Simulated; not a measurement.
# BPd: optical response, part 2 of 3

Aim: for BPd, find the equilibrium cell, relax to small forces and stress, compute the optical spectrum and derive Seebeck coefficients and conductivity over τ.

DFT PBEsol, scalar-relativistic, plane waves, PAW. The steps go on from the part before. The cell was made up by rule, so the compound may not exist in this form.

### Step 3. Coarse relaxation

File input.yaml:

```yaml
crystal:
  lattice:
    - [2.5520278317, 0.0, 0.0]
    - [0.0, 2.5520278317, 0.0]
    - [0.0, 0.0, 2.5520278317]
  atoms:
    - { symbol: B, position: [0.5, 0.5, 0.5] }
    - { symbol: Pd, position: [0.0, 0.0, 0.0] }
basis:
  ecutwfc: 420
kpoints:
  mp_grid: { grid: [8, 8, 8] }
hamiltonian:
  xc: pbesol
scf:
  occupations: { method: gaussian, width: 0.1 }
output:
  forces: true
  stress: true
  eigenvalues: true
relax:
  adjacent_minimum: "off"
  f_tol: 0.05
  max_steps: 80
  cell: { stress_tol: 0.5 }
```

Standard output:

```text
Warning: RAYON_NUM_THREADS=1 ignored (pool sized by the plan → 1); use --threads N
Engine: dft, aarch64-unknown-linux-gnu
Pseudopotentials: kind: paw
Pseudopotential: B, paw, valence charge 3, recommended cutoff 420 eV (normal), B.paw
Pseudopotential: Pd, paw, valence charge 18, recommended cutoff 420 eV (normal), Pd.paw
Functional definition: PBEsol
  exchange = pbesol_x
  correlation = pbesol_c
Crystal: 2 atoms, lattice volume = 16.621 Å³
Basis set: ecut = 420 eV, 341 PW (Γ), exchange–correlation on 36×36×36 points (8 copies of the dense FFT grid, shifted against one another)
Bands: 15, of which v1, the nominal top of the filled ones, is band 11 counted from 1 (10 counted from 0)
Symmetry: 48 space group operations
Space group: Pm-3m (ITA 221), of the structure as read, at distance tolerance 2.6e-5 Å
k-points: 35 of 512
Non-local potential: B, projectors of the file, l = 0: 2, l = 1: 2, l = 2: 1
Non-local potential: Pd, projectors of the file, l = 0: 2, l = 1: 2, l = 2: 2, l = 3: 1
PAW form: soft (Blöchl's): semilocal exchange-correlation on the pseudo side does not see the compensation charge
PAW frozen core: B, regenerated for the run's functional, and the local potential with it (the file was generated under x = pbe(κ = 0.804, μ = 0.2195149727645171), c = pbe(β = 0.06672455060314922))
PAW frozen core: Pd, regenerated for the run's functional, and the local potential with it (the file was generated under x = pbe(κ = 0.804, μ = 0.2195149727645171), c = pbe(β = 0.06672455060314922))
PAW one-centre angular grid: B, 110 points (default); XC on 64 Gauss nodes
PAW one-centre angular grid: Pd, 590 points (default); XC on 64 Gauss nodes
Initial density: superposition of atomic densities (neutral atoms: chi_scale 0, normalization atom), corrected by the library's trained network
Initial wavefunctions: pseudopotential atomic-orbital guess
Functional: x = pbesol(κ = 0.804, μ = 0.12345679012345678), c = pbesol(β = 0.046)
SCF iter   1: F=—  HF=-7057.471413 eV  |F-HF|=—  |Δ(HF+E_count)|=         —  Δρ=1.06e-2  dr2=1.07e-2  ethr=1.77e-3  ⟨swp⟩=5.7  Hψ=2582  notcnv=0
preconditioner: auto → none  [metal: Δε(μ)=0.059 eV  Ē_g=13.960 eV  σ=0.100 eV  W_gap=0.32  n_scr=6 (ndim 8)  ℏωp=32.8 eV  f_vac=0.000  D(μ)=1.51/eV (n_scr^D=18)  sad-step TF]
SCF iter   2: F=—  HF=-7057.469456 eV  |F-HF|=—  |Δ(HF+E_count)|=   1.96e-3  Δρ=6.60e-3  dr2=6.34e-3  ethr=5.09e-5  ⟨swp⟩=1.3  Hψ=827  notcnv=0
SCF iter   3: F=—  HF=-7057.467558 eV  |F-HF|=—  |Δ(HF+E_count)|=   1.90e-3  Δρ=1.47e-3  dr2=2.11e-4  ethr=3.02e-5  ⟨swp⟩=1.9  Hψ=646  notcnv=0
SCF iter   4: F=—  HF=-7057.467478 eV  |F-HF|=—  |Δ(HF+E_count)|=   8.00e-5  Δρ=2.62e-4  dr2=3.92e-6  ethr=1.01e-6  ⟨swp⟩=2.0  Hψ=841  notcnv=0
SCF iter   5: F=—  HF=-7057.467496 eV  |F-HF|=—  |Δ(HF+E_count)|=   1.79e-5  Δρ=2.51e-5  dr2=5.56e-8  ethr=1.87e-8  ⟨swp⟩=2.1  Hψ=850  notcnv=0
SCF iter   6: F=-7057.467496 eV  HF=-7057.467496 eV  |F-HF|=1.46e-11  |Δ(HF+E_count)|=   1.10e-8  Δρ=4.22e-6  dr2=6.69e-10  ethr=2.65e-10  ⟨swp⟩=2.9  Hψ=1840  notcnv=0
SCF 1 converged in 6 iterations: F = -7057.467496 eV  dr2 = 6.69e-10
relax step   1: F+E_penalty+E_count = -7057.46749641 eV  Δ(F+E_penalty+E_count) = +0.000e0 eV  max|allowed force component| = 9.039e-31 eV/Å  Δτ_max = 0.0000 Å  P = +90.353 GPa  Ω = 16.621 Å³  (6 SCF iters, dr2 threshold 1.00e-7 eV, accepted)
Crystal: 2 atoms, lattice volume = 19.172 Å³
Basis set: ecut = 420 eV, 389 PW (Γ), exchange–correlation on 36×36×36 points (8 copies of the dense FFT grid, shifted against one another)
Initial density: handed on by an earlier stage of this run
Initial wavefunctions: those handed on with the density
iter 1 solved again at ethr=2.23e-3 eV; its pass at ethr=3.10e-3 eV (dr2=4.67e-1 eV) is discarded
SCF iter   1: F=—  HF=-7058.416137 eV  |F-HF|=—  |Δ(HF+E_count)|=         —  Δρ=3.98e-2  dr2=4.69e-1  ethr=2.23e-3  ⟨swp⟩=1.0  Hψ=3240  notcnv=0
preconditioner: auto → none  [metal: Δε(μ)=0.055 eV  Ē_g=12.620 eV  σ=0.100 eV  W_gap=0.30  n_scr=6 (ndim 8)  ℏωp=30.6 eV  f_vac=0.000  D(μ)=1.57/eV (n_scr^D=18)]
SCF iter   2: F=—  HF=-7058.317480 eV  |F-HF|=—  |Δ(HF+E_count)|=   9.87e-2  Δρ=1.58e-2  dr2=6.96e-2  ethr=2.23e-3  ⟨swp⟩=2.0  Hψ=679  notcnv=0  defer=1
SCF iter   3: F=—  HF=-7058.298277 eV  |F-HF|=—  |Δ(HF+E_count)|=   1.92e-2  Δρ=2.00e-3  dr2=7.88e-4  ethr=3.32e-4  ⟨swp⟩=2.0  Hψ=860  notcnv=0  defer=5
SCF iter   4: F=—  HF=-7058.298112 eV  |F-HF|=—  |Δ(HF+E_count)|=   1.65e-4  Δρ=4.49e-4  dr2=1.90e-5  ethr=3.75e-6  ⟨swp⟩=2.2  Hψ=767  notcnv=0  defer=5
SCF iter   5: F=—  HF=-7058.298112 eV  |F-HF|=—  |Δ(HF+E_count)|=   2.67e-7  Δρ=7.04e-5  dr2=1.33e-6  ethr=9.04e-8  ⟨swp⟩=1.9  Hψ=655  notcnv=0  defer=5
SCF iter   6: F=-7058.298112 eV  HF=-7058.298112 eV  |F-HF|=1.51e-8  |Δ(HF+E_count)|=   3.53e-7  Δρ=1.00e-5  dr2=2.00e-8  ethr=9.52e-10  ⟨swp⟩=5.7  Hψ=2357  notcnv=0
SCF 2 converged in 6 iterations: F = -7058.298112 eV  dr2 = 2.00e-8
relax step   2: F+E_penalty+E_count = -7058.29811211 eV  Δ(F+E_penalty+E_count) = -8.306e-1 eV  max|allowed force component| = 8.217e-32 eV/Å  Δτ_max = 0.0000 Å  P = +22.248 GPa  Ω = 19.172 Å³  energy of the carried Pulay correction = -2.840e-3 eV  (6 SCF iters, dr2 threshold 2.00e-7 eV, accepted)
Crystal: 2 atoms, lattice volume = 20.182 Å³
iter 1 solved again at ethr=2.85e-4 eV; its pass at ethr=3.10e-3 eV (dr2=5.98e-2 eV) is discarded
SCF iter   1: F=—  HF=-7058.397590 eV  |F-HF|=—  |Δ(HF+E_count)|=         —  Δρ=1.37e-2  dr2=6.00e-2  ethr=2.85e-4  ⟨swp⟩=1.0  Hψ=3179  notcnv=0
preconditioner: auto → none  [metal: Δε(μ)=0.047 eV  Ē_g=11.911 eV  σ=0.100 eV  W_gap=0.25  n_scr=6 (ndim 8)  ℏωp=29.8 eV  f_vac=0.000  D(μ)=1.21/eV (n_scr^D=18)]
SCF iter   2: F=—  HF=-7058.385790 eV  |F-HF|=—  |Δ(HF+E_count)|=   1.18e-2  Δρ=5.28e-3  dr2=8.42e-3  ethr=2.85e-4  ⟨swp⟩=1.2  Hψ=533  notcnv=0
SCF iter   3: F=—  HF=-7058.383457 eV  |F-HF|=—  |Δ(HF+E_count)|=   2.33e-3  Δρ=1.05e-3  dr2=2.89e-4  ethr=4.01e-5  ⟨swp⟩=1.6  Hψ=587  notcnv=0
SCF iter   4: F=—  HF=-7058.383401 eV  |F-HF|=—  |Δ(HF+E_count)|=   5.53e-5  Δρ=1.55e-4  dr2=1.06e-6  ethr=1.37e-6  ⟨swp⟩=2.2  Hψ=700  notcnv=0
SCF iter   5: F=—  HF=-7058.383370 eV  |F-HF|=—  |Δ(HF+E_count)|=   3.16e-5  Δρ=1.37e-5  dr2=3.69e-8  ethr=5.03e-9  ⟨swp⟩=2.2  Hψ=744  notcnv=0
SCF iter   6: F=-7058.383370 eV  HF=-7058.383370 eV  |F-HF|=1.13e-10  |Δ(HF+E_count)|=   6.16e-9  Δρ=1.60e-6  dr2=1.97e-10  ethr=1.76e-10  ⟨swp⟩=2.2  Hψ=1640  notcnv=0
SCF 3 converged in 6 iterations: F = -7058.383370 eV  dr2 = 1.97e-10
relax step   3: F+E_penalty+E_count = -7058.38336973 eV  Δ(F+E_penalty+E_count) = -8.526e-2 eV  max|allowed force component| = 1.233e-31 eV/Å  Δτ_max = 0.0000 Å  P = +5.831 GPa  Ω = 20.182 Å³  energy of the carried Pulay correction = -3.857e-3 eV  (6 SCF iters, dr2 threshold 2.00e-7 eV, accepted)
Crystal: 2 atoms, lattice volume = 20.567 Å³
iter 1 solved again at ethr=3.59e-5 eV; its pass at ethr=3.10e-3 eV (dr2=7.53e-3 eV) is discarded
SCF iter   1: F=—  HF=-7058.392546 eV  |F-HF|=—  |Δ(HF+E_count)|=         —  Δρ=4.93e-3  dr2=7.86e-3  ethr=3.59e-5  ⟨swp⟩=1.0  Hψ=3110  notcnv=0
preconditioner: auto → none  [metal: Δε(μ)=0.074 eV  Ē_g=11.666 eV  σ=0.100 eV  W_gap=0.39  n_scr=6 (ndim 8)  ℏωp=29.5 eV  f_vac=0.000  D(μ)=1.04/eV (n_scr^D=6)]
SCF iter   2: F=—  HF=-7058.391017 eV  |F-HF|=—  |Δ(HF+E_count)|=   1.53e-3  Δρ=1.96e-3  dr2=1.21e-3  ethr=3.59e-5  ⟨swp⟩=1.0  Hψ=525  notcnv=0
SCF iter   3: F=—  HF=-7058.390685 eV  |F-HF|=—  |Δ(HF+E_count)|=   3.32e-4  Δρ=3.83e-4  dr2=3.76e-5  ethr=5.77e-6  ⟨swp⟩=1.6  Hψ=570  notcnv=0
SCF iter   4: F=—  HF=-7058.390633 eV  |F-HF|=—  |Δ(HF+E_count)|=   5.27e-5  Δρ=5.58e-5  dr2=1.23e-7  ethr=1.79e-7  ⟨swp⟩=2.4  Hψ=698  notcnv=0
iter 5 did not close the SCF: its close was put off for the readings that it lacked (scf_convergence_deferred on its scf_iter line)
SCF iter   5: F=-7058.390633 eV  HF=-7058.390633 eV  |F-HF|=3.17e-10  |Δ(HF+E_count)|=   9.04e-8  Δρ=2.07e-6  dr2=6.38e-10  ethr=5.86e-10  ⟨swp⟩=2.0  Hψ=689  notcnv=0
SCF iter   6: F=-7058.390633 eV  HF=-7058.390633 eV  |F-HF|=9.09e-13  |Δ(HF+E_count)|=  1.20e-10  Δρ=1.82e-7  dr2=2.78e-12  ethr=3.04e-12  ⟨swp⟩=1.0  Hψ=1429  notcnv=0
SCF 4 converged in 6 iterations: F = -7058.390633 eV  dr2 = 2.78e-12
relax step   4: F+E_penalty+E_count = -7058.39063259 eV  Δ(F+E_penalty+E_count) = -7.263e-3 eV  max|allowed force component| = 1.315e-31 eV/Å  Δτ_max = 0.0000 Å  P = +0.611 GPa  Ω = 20.567 Å³  energy of the carried Pulay correction = -4.230e-3 eV  (6 SCF iters, dr2 threshold 2.00e-7 eV, accepted)
Crystal: 2 atoms, lattice volume = 20.615 Å³
iter 1 solved again at ethr=5.14e-7 eV; its pass at ethr=3.10e-3 eV (dr2=1.08e-4 eV) is discarded
SCF iter   1: F=—  HF=-7058.390753 eV  |F-HF|=—  |Δ(HF+E_count)|=         —  Δρ=5.96e-4  dr2=1.15e-4  ethr=5.14e-7  ⟨swp⟩=1.0  Hψ=2589  notcnv=0
preconditioner: auto → none  [metal: Δε(μ)=0.095 eV  Ē_g=11.612 eV  σ=0.100 eV  W_gap=0.49  n_scr=6 (ndim 8)  ℏωp=29.5 eV  f_vac=0.000  D(μ)=1.01/eV (n_scr^D=6)]
SCF iter   2: F=—  HF=-7058.390683 eV  |F-HF|=—  |Δ(HF+E_count)|=   6.97e-5  Δρ=2.38e-4  dr2=1.80e-5  ethr=5.14e-7  ⟨swp⟩=1.0  Hψ=525  notcnv=0
SCF iter   3: F=—  HF=-7058.390678 eV  |F-HF|=—  |Δ(HF+E_count)|=   4.88e-6  Δρ=4.68e-5  dr2=5.65e-7  ethr=8.55e-8  ⟨swp⟩=1.6  Hψ=572  notcnv=0
iter 4 did not close the SCF: its close was put off for the readings that it lacked (scf_convergence_deferred on its scf_iter line)
SCF iter   4: F=-7058.390678 eV  HF=-7058.390678 eV  |F-HF|=1.02e-9  |Δ(HF+E_count)|=   1.07e-7  Δρ=6.66e-6  dr2=1.71e-9  ethr=2.69e-9  ⟨swp⟩=2.4  Hψ=686  notcnv=0
iter 5 did not close the SCF: its close was put off for the readings that it lacked (scf_convergence_deferred on its scf_iter line)
SCF iter   5: F=-7058.390678 eV  HF=-7058.390678 eV  |F-HF|=1.82e-12  |Δ(HF+E_count)|=   1.42e-9  Δρ=2.30e-7  dr2=5.41e-12  ethr=8.14e-12  ⟨swp⟩=1.9  Hψ=674  notcnv=0
SCF iter   6: F=-7058.390678 eV  HF=-7058.390678 eV  |F-HF|=0.00e0  |Δ(HF+E_count)|=  9.09e-13  Δρ=1.75e-8  dr2=2.73e-14  ethr=1.00e-12  ⟨swp⟩=1.0  Hψ=1190  notcnv=0
SCF 5 converged in 6 iterations: F = -7058.390678 eV  dr2 = 2.73e-14
relax step   5: F+E_penalty+E_count = -7058.39067789 eV  Δ(F+E_penalty+E_count) = -4.530e-5 eV  max|allowed force component| = 8.217e-32 eV/Å  Δτ_max = 0.0000 Å  P = +0.003 GPa  Ω = 20.615 Å³  energy of the carried Pulay correction = -4.275e-3 eV  (6 SCF iters, dr2 threshold 2.00e-7 eV, accepted)
Basis set: ecut = 420 eV, 389 PW (Γ), exchange–correlation on 40×40×40 points (8 copies of the dense FFT grid, shifted against one another)
Initial wavefunctions: pseudopotential atomic-orbital guess (no wavefunctions were taken with the density)
iter 1 solved again at ethr=7.09e-8 eV; its pass at ethr=3.10e-3 eV (dr2=1.49e-5 eV) is discarded
SCF iter   1: F=—  HF=-7058.399335 eV  |F-HF|=—  |Δ(HF+E_count)|=         —  Δρ=8.55e-4  dr2=1.89e-5  ethr=7.09e-8  ⟨swp⟩=2.1  Hψ=3874  notcnv=0
preconditioner: auto → none  [insulator: Δε(μ)=0.099 eV  Ē_g=11.605 eV  σ=0.100 eV  W_gap=0.51  n_scr=6 (ndim 8)  ℏωp=29.5 eV  f_vac=0.000  D(μ)=1.00/eV (n_scr^D=6)  ε∞_Penn≈7.5]
SCF iter   2: F=—  HF=-7058.399372 eV  |F-HF|=—  |Δ(HF+E_count)|=   3.65e-5  Δρ=4.01e-4  dr2=4.37e-6  ethr=7.09e-8  ⟨swp⟩=2.0  Hψ=845  notcnv=0
SCF iter   3: F=—  HF=-7058.399391 eV  |F-HF|=—  |Δ(HF+E_count)|=   1.90e-5  Δρ=8.46e-5  dr2=1.85e-7  ethr=2.08e-8  ⟨swp⟩=1.0  Hψ=526  notcnv=0
SCF iter   4: F=—  HF=-7058.399387 eV  |F-HF|=—  |Δ(HF+E_count)|=   3.64e-6  Δρ=8.33e-6  dr2=6.49e-9  ethr=8.79e-10  ⟨swp⟩=2.8  Hψ=865  notcnv=0
iter 5 did not close the SCF: its close was put off for the readings that it lacked (scf_convergence_deferred on its scf_iter line)
SCF iter   5: F=-7058.399387 eV  HF=-7058.399387 eV  |F-HF|=2.18e-11  |Δ(HF+E_count)|=   2.07e-9  Δρ=5.56e-7  dr2=3.74e-11  ethr=3.09e-11  ⟨swp⟩=1.8  Hψ=631  notcnv=0
SCF iter   6: F=-7058.399387 eV  HF=-7058.399387 eV  |F-HF|=9.09e-13  |Δ(HF+E_count)|=  6.37e-12  Δρ=4.63e-8  dr2=9.73e-14  ethr=1.00e-12  ⟨swp⟩=2.0  Hψ=1498  notcnv=0
SCF 6 converged in 6 iterations: F = -7058.399387 eV  dr2 = 9.73e-14
relax step   6: F+E_penalty+E_count = -7058.39938694 eV  Δ(F+E_penalty+E_count) = -8.709e-3 eV  max|allowed force component| = 1.972e-31 eV/Å  Δτ_max = 0.0000 Å  P = +0.722 GPa  Ω = 20.615 Å³  stress off target by 7.22e-1 GPa  SCF on the basis re-selected at this cell (its energy is not comparable with the rows above)  (6 SCF iters)
basis re-selected at this cell: Δ(F+E_penalty+E_count) = -8.709e-3 eV, ΔP = +0.719 GPa vs the last step (what re-selecting the basis moved, of the pressure what is left beyond the Pulay correction that the steps carried, after the strain that the cell walked since its last selection, with what the two solves' SCF thresholds leave and, on support functions, any second-order correction that the steps lacked; it is no measure of the basis error at this ecutwfc). The dense FFT grid was sized anew with the basis: this SCF ran on 20×20×20 points, the steps before it on 18×18×18, so part of this shift can come from that change (see relax.cell in the input reference). This SCF's stress stands 7.22e-1 GPa from its target on what of the cell is left free (relax.cell.stress_tol is 5.00e-1 GPa) and its largest allowed force component is 1.97e-31 eV/Å (relax.f_tol is 5.00e-2 eV/Å): not within both, so this SCF does not close the relaxation
Crystal: 2 atoms, lattice volume = 20.671 Å³
Basis set: ecut = 420 eV, 437 PW (Γ), exchange–correlation on 40×40×40 points (8 copies of the dense FFT grid, shifted against one another)
iter 1 solved again at ethr=7.21e-7 eV; its pass at ethr=3.10e-3 eV (dr2=1.51e-4 eV) is discarded
SCF iter   1: F=—  HF=-7058.399502 eV  |F-HF|=—  |Δ(HF+E_count)|=         —  Δρ=7.07e-4  dr2=1.63e-4  ethr=7.21e-7  ⟨swp⟩=1.0  Hψ=2605  notcnv=0
preconditioner: auto → none  [metal: Δε(μ)=0.093 eV  Ē_g=11.584 eV  σ=0.100 eV  W_gap=0.48  n_scr=6 (ndim 8)  ℏωp=29.4 eV  f_vac=0.000  D(μ)=1.01/eV (n_scr^D=6)]
SCF iter   2: F=—  HF=-7058.399487 eV  |F-HF|=—  |Δ(HF+E_count)|=   1.50e-5  Δρ=2.78e-4  dr2=2.48e-5  ethr=7.21e-7  ⟨swp⟩=1.0  Hψ=525  notcnv=0
SCF iter   3: F=—  HF=-7058.399481 eV  |F-HF|=—  |Δ(HF+E_count)|=   6.65e-6  Δρ=5.46e-5  dr2=7.90e-7  ethr=1.18e-7  ⟨swp⟩=1.5  Hψ=570  notcnv=0
iter 4 did not close the SCF: its close was put off for the readings that it lacked (scf_convergence_deferred on its scf_iter line)
SCF iter   4: F=-7058.399480 eV  HF=-7058.399480 eV  |F-HF|=1.35e-9  |Δ(HF+E_count)|=   1.45e-7  Δρ=8.00e-6  dr2=2.59e-9  ethr=3.76e-9  ⟨swp⟩=2.3  Hψ=679  notcnv=0
iter 5 did not close the SCF: its close was put off for the readings that it lacked (scf_convergence_deferred on its scf_iter line)
SCF iter   5: F=-7058.399480 eV  HF=-7058.399480 eV  |F-HF|=1.64e-11  |Δ(HF+E_count)|=   1.91e-9  Δρ=3.10e-7  dr2=2.14e-11  ethr=1.23e-11  ⟨swp⟩=2.0  Hψ=700  notcnv=0
SCF iter   6: F=-7058.399480 eV  HF=-7058.399480 eV  |F-HF|=0.00e0  |Δ(HF+E_count)|=  2.73e-12  Δρ=2.54e-8  dr2=6.65e-14  ethr=1.00e-12  ⟨swp⟩=1.0  Hψ=1190  notcnv=0
SCF 7 converged in 6 iterations: F = -7058.399480 eV  dr2 = 6.65e-14
relax step   7: F+E_penalty+E_count = -7058.39948042 eV  Δ(F+E_penalty+E_count) = -9.348e-5 eV  max|allowed force component| = 7.560e-31 eV/Å  Δτ_max = 0.0000 Å  P = +0.039 GPa  Ω = 20.671 Å³  energy of the carried Pulay correction = -4.016e-5 eV  (6 SCF iters, dr2 threshold 2.00e-7 eV, accepted)
iter 1 solved again at ethr=1.12e-8 eV; its pass at ethr=3.10e-3 eV (dr2=2.35e-6 eV) is discarded
SCF iter   1: F=—  HF=-7058.399495 eV  |F-HF|=—  |Δ(HF+E_count)|=         —  Δρ=1.72e-4  dr2=1.26e-7  ethr=1.12e-8  ⟨swp⟩=2.8  Hψ=4024  notcnv=0
preconditioner: auto → none  [insulator: Δε(μ)=0.097 eV  Ē_g=11.579 eV  σ=0.100 eV  W_gap=0.50  n_scr=6 (ndim 8)  ℏωp=29.4 eV  f_vac=0.000  D(μ)=1.01/eV (n_scr^D=6)  ε∞_Penn≈7.5]
SCF iter   2: F=—  HF=-7058.399513 eV  |F-HF|=—  |Δ(HF+E_count)|=   1.72e-5  Δρ=8.60e-5  dr2=3.15e-8  ethr=6.00e-10  ⟨swp⟩=1.0  Hψ=525  notcnv=0
iter 3 did not close the SCF: its close was put off for the readings that it lacked (scf_convergence_deferred on its scf_iter line)
SCF iter   3: F=-7058.399513 eV  HF=-7058.399513 eV  |F-HF|=5.28e-11  |Δ(HF+E_count)|=   2.00e-7  Δρ=5.58e-7  dr2=5.82e-11  ethr=1.50e-10  ⟨swp⟩=1.0  Hψ=525  notcnv=0
iter 4 did not close the SCF: its close was put off for the readings that it lacked (scf_convergence_deferred on its scf_iter line)
SCF iter   4: F=-7058.399513 eV  HF=-7058.399513 eV  |F-HF|=0.00e0  |Δ(HF+E_count)|=  4.55e-11  Δρ=9.29e-8  dr2=8.61e-13  ethr=1.00e-12  ⟨swp⟩=1.4  Hψ=584  notcnv=0
iter 5 did not close the SCF: its close was put off for the readings that it lacked (scf_convergence_deferred on its scf_iter line)
SCF iter   5: F=-7058.399513 eV  HF=-7058.399513 eV  |F-HF|=1.82e-12  |Δ(HF+E_count)|=    0.00e0  Δρ=4.00e-8  dr2=2.31e-13  ethr=1.00e-12  ⟨swp⟩=1.0  Hψ=525  notcnv=0
iter 6 did not close the SCF: its close was put off for the readings that it lacked (scf_convergence_deferred on its scf_iter line)
SCF iter   6: F=-7058.399513 eV  HF=-7058.399513 eV  |F-HF|=9.09e-13  |Δ(HF+E_count)|=    0.00e0  Δρ=5.23e-9  dr2=3.47e-15  ethr=1.00e-12  ⟨swp⟩=1.0  Hψ=525  notcnv=0
SCF iter   7: F=-7058.399513 eV  HF=-7058.399513 eV  |F-HF|=1.82e-12  |Δ(HF+E_count)|=  1.82e-12  Δρ=9.51e-10  dr2=1.28e-16  ethr=1.00e-12  ⟨swp⟩=1.0  Hψ=1190  notcnv=0
SCF 8 converged in 7 iterations: F = -7058.399513 eV  dr2 = 1.28e-16
relax step   8: F+E_penalty+E_count = -7058.39951284 eV  Δ(F+E_penalty+E_count) = -3.242e-5 eV  max|allowed force component| = 2.794e-31 eV/Å  Δτ_max = 0.0000 Å  P = +0.038 GPa  Ω = 20.671 Å³  stress off target by 3.75e-2 GPa  SCF on the basis re-selected at this cell (its energy is not comparable with the rows above)  (7 SCF iters)
basis re-selected at this cell: Δ(F+E_penalty+E_count) = -3.242e-5 eV, ΔP = -0.001 GPa vs the last step (what re-selecting the basis moved, of the pressure what is left beyond the Pulay correction that the steps carried, after the strain that the cell walked since its last selection, with what the two solves' SCF thresholds leave and, on support functions, any second-order correction that the steps lacked; it is no measure of the basis error at this ecutwfc). This SCF's stress stands 3.75e-2 GPa from its target on what of the cell is left free (relax.cell.stress_tol is 5.00e-1 GPa) and its largest allowed force component is 2.79e-31 eV/Å (relax.f_tol is 5.00e-2 eV/Å): within both
SCF converged after 7 iterations
Free energy (F): -7058.399513 eV
Harris-Foulkes:  -7058.399513 eV  (|F-HF|=1.82e-12)
Internal energy: -7058.394476 eV  (E = F + TS)
E sigma→0 (E₀):  -7058.396995 eV
Entropy (-TS):   -0.005036 eV (-2.518 meV/atom)
Fermi energy:    19.202428 eV
--- Per-component energies (eV) ---
  E_band       = -140.874233
  E_kinetic    = 557.803775
  E_local      = -2015.102931  (includes V_loc(G=0)·N_el)
  E_nonlocal   = 230.333175
  E_hartree    = 833.393137
  E_xc         = -199.545580
  E_vxc        = -249.232449  (∫ρ·V_xc dr)
  E_paw        = -3759.723344  (= ΣΔE_a)
  E_vpaw       = -331.462266  (= ΣTr[D̂ρ^β])
  E_aug_tail   = 0.000188  (compensation charges beyond the density's cutoff)
  E_ewald      = -2705.870132
  E_core_change = 0.317235  (= ΣΔE_core)
  E_smearing   = -0.005036  (= −TS)
  E_closure    = -0.000000  (closes the sum)
  Σ components = -7058.399513   (vs F -7058.399513, Δ=0.00e0)
--- Forces (eV/Å), atoms counted from 1 ---
  atom   1  B      0.00000000     0.00000000    -0.00000000
  atom   2  Pd    -0.00000000     0.00000000     0.00000000
  max |Σ_I F_I| component: 3.62e-31 eV/Å
--- Stress (GPa, compression-positive) ---
        0.037513       0.000000       0.000000
        0.000000       0.037513      -0.000000
        0.000000      -0.000000       0.037513
  P = ⅓ Tr σ = 0.0375 GPa (0.375 kbar)
--- Band table (eV; the first three rows and the last of 35) ---
  k-point 0: bands = ["-66.4525", "-32.0981", "-32.0981", "-32.0981", "6.5319", "12.9966", "12.9966", "16.6431", "16.6431", "16.6431", "21.3158", "21.3158", "21.3158", "30.6775", "33.5291"]
  k-point 1: bands = ["-66.4496", "-32.1336", "-32.0951", "-32.0951", "6.8452", "13.0742", "13.0999", "16.2046", "16.2046", "16.6681", "20.4996", "21.9544", "21.9544", "30.9837", "32.9194"]
  k-point 2: bands = ["-66.4425", "-32.2186", "-32.0876", "-32.0876", "7.7383", "13.0913", "13.2686", "15.3984", "15.3984", "16.7288", "19.1634", "23.3394", "23.3394", "31.2678", "31.6322"]
  k-point 34: bands = ["-66.3939", "-32.2821", "-32.2821", "-32.2821", "11.4292", "11.4292", "11.4292", "16.9024", "17.9662", "17.9662", "23.8498", "23.8498", "23.8498", "24.7406", "24.7406"]
--- Relaxed structure (6 steps of the walk, 6 accepted, 2 SCFs on fresh bases) ---
  F+E_penalty+E_count = -7058.39951284 eV   max|allowed force component| = 2.794e-31 eV/Å   (the final SCF, on the basis selected at the relaxed cell)
  cell:  # Å, volume = 20.6711 Å³
    - [2.744443248439651, 1.6851887013388314e-34, -1.2839532962581574e-34]
    - [2.9691419975969883e-34, 2.744443248439651, -1.925929944387236e-34]
    - [1.2839532962581574e-34, -2.2469182684517753e-34, 2.744443248439651]
  atoms:
    - { symbol: B, position: [0.5, 0.5, 0.5] }
    - { symbol: Pd, position: [2.028166253223352e-34, 2.908610518188523e-35, 3.351392553817746e-50] }
```

It took 5.9 s on 1 thread of an Arm CPU, shared host; peak memory 0.28 GiB.

The steps of the relaxation:

```csv
step,E - E(step 1) (eV/cell),largest force component (eV/Å),pressure (GPa),volume (Å³)
1,0.0000,0.0000,90.35,16.62
2,-0.8306,0.0000,22.25,19.17
3,-0.9159,0.0000,5.83,20.18
4,-0.9231,0.0000,0.61,20.57
5,-0.9232,0.0000,0.00,20.61
6,-0.9319,0.0000,0.72,20.61
7,-0.9320,0.0000,0.04,20.67
8,-0.9320,0.0000,0.04,20.67
```

Step 1 is the start. Steps 6, 8 each repeat the geometry before them on a plane-wave basis chosen anew, so the energy can jump there without any move.

|  | before | after | change |
| --- | --- | --- | --- |
| a (Å) | 2.552 | 2.744 | +7.5 % |
| b (Å) | 2.552 | 2.744 | +7.5 % |
| c (Å) | 2.552 | 2.744 | +7.5 % |
| volume (Å³/atom) | 8.31 | 10.34 | +24.4 % |
| shortest distance (Å) | 2.210 | 2.377 | +7.5 % |
| space group (0.01 Å) | Pm-3m | Pm-3m | same |

Forces and stress were held to the start's 48 operations: a distortion of lower symmetry was not tested.

[end of part 2 of 3]
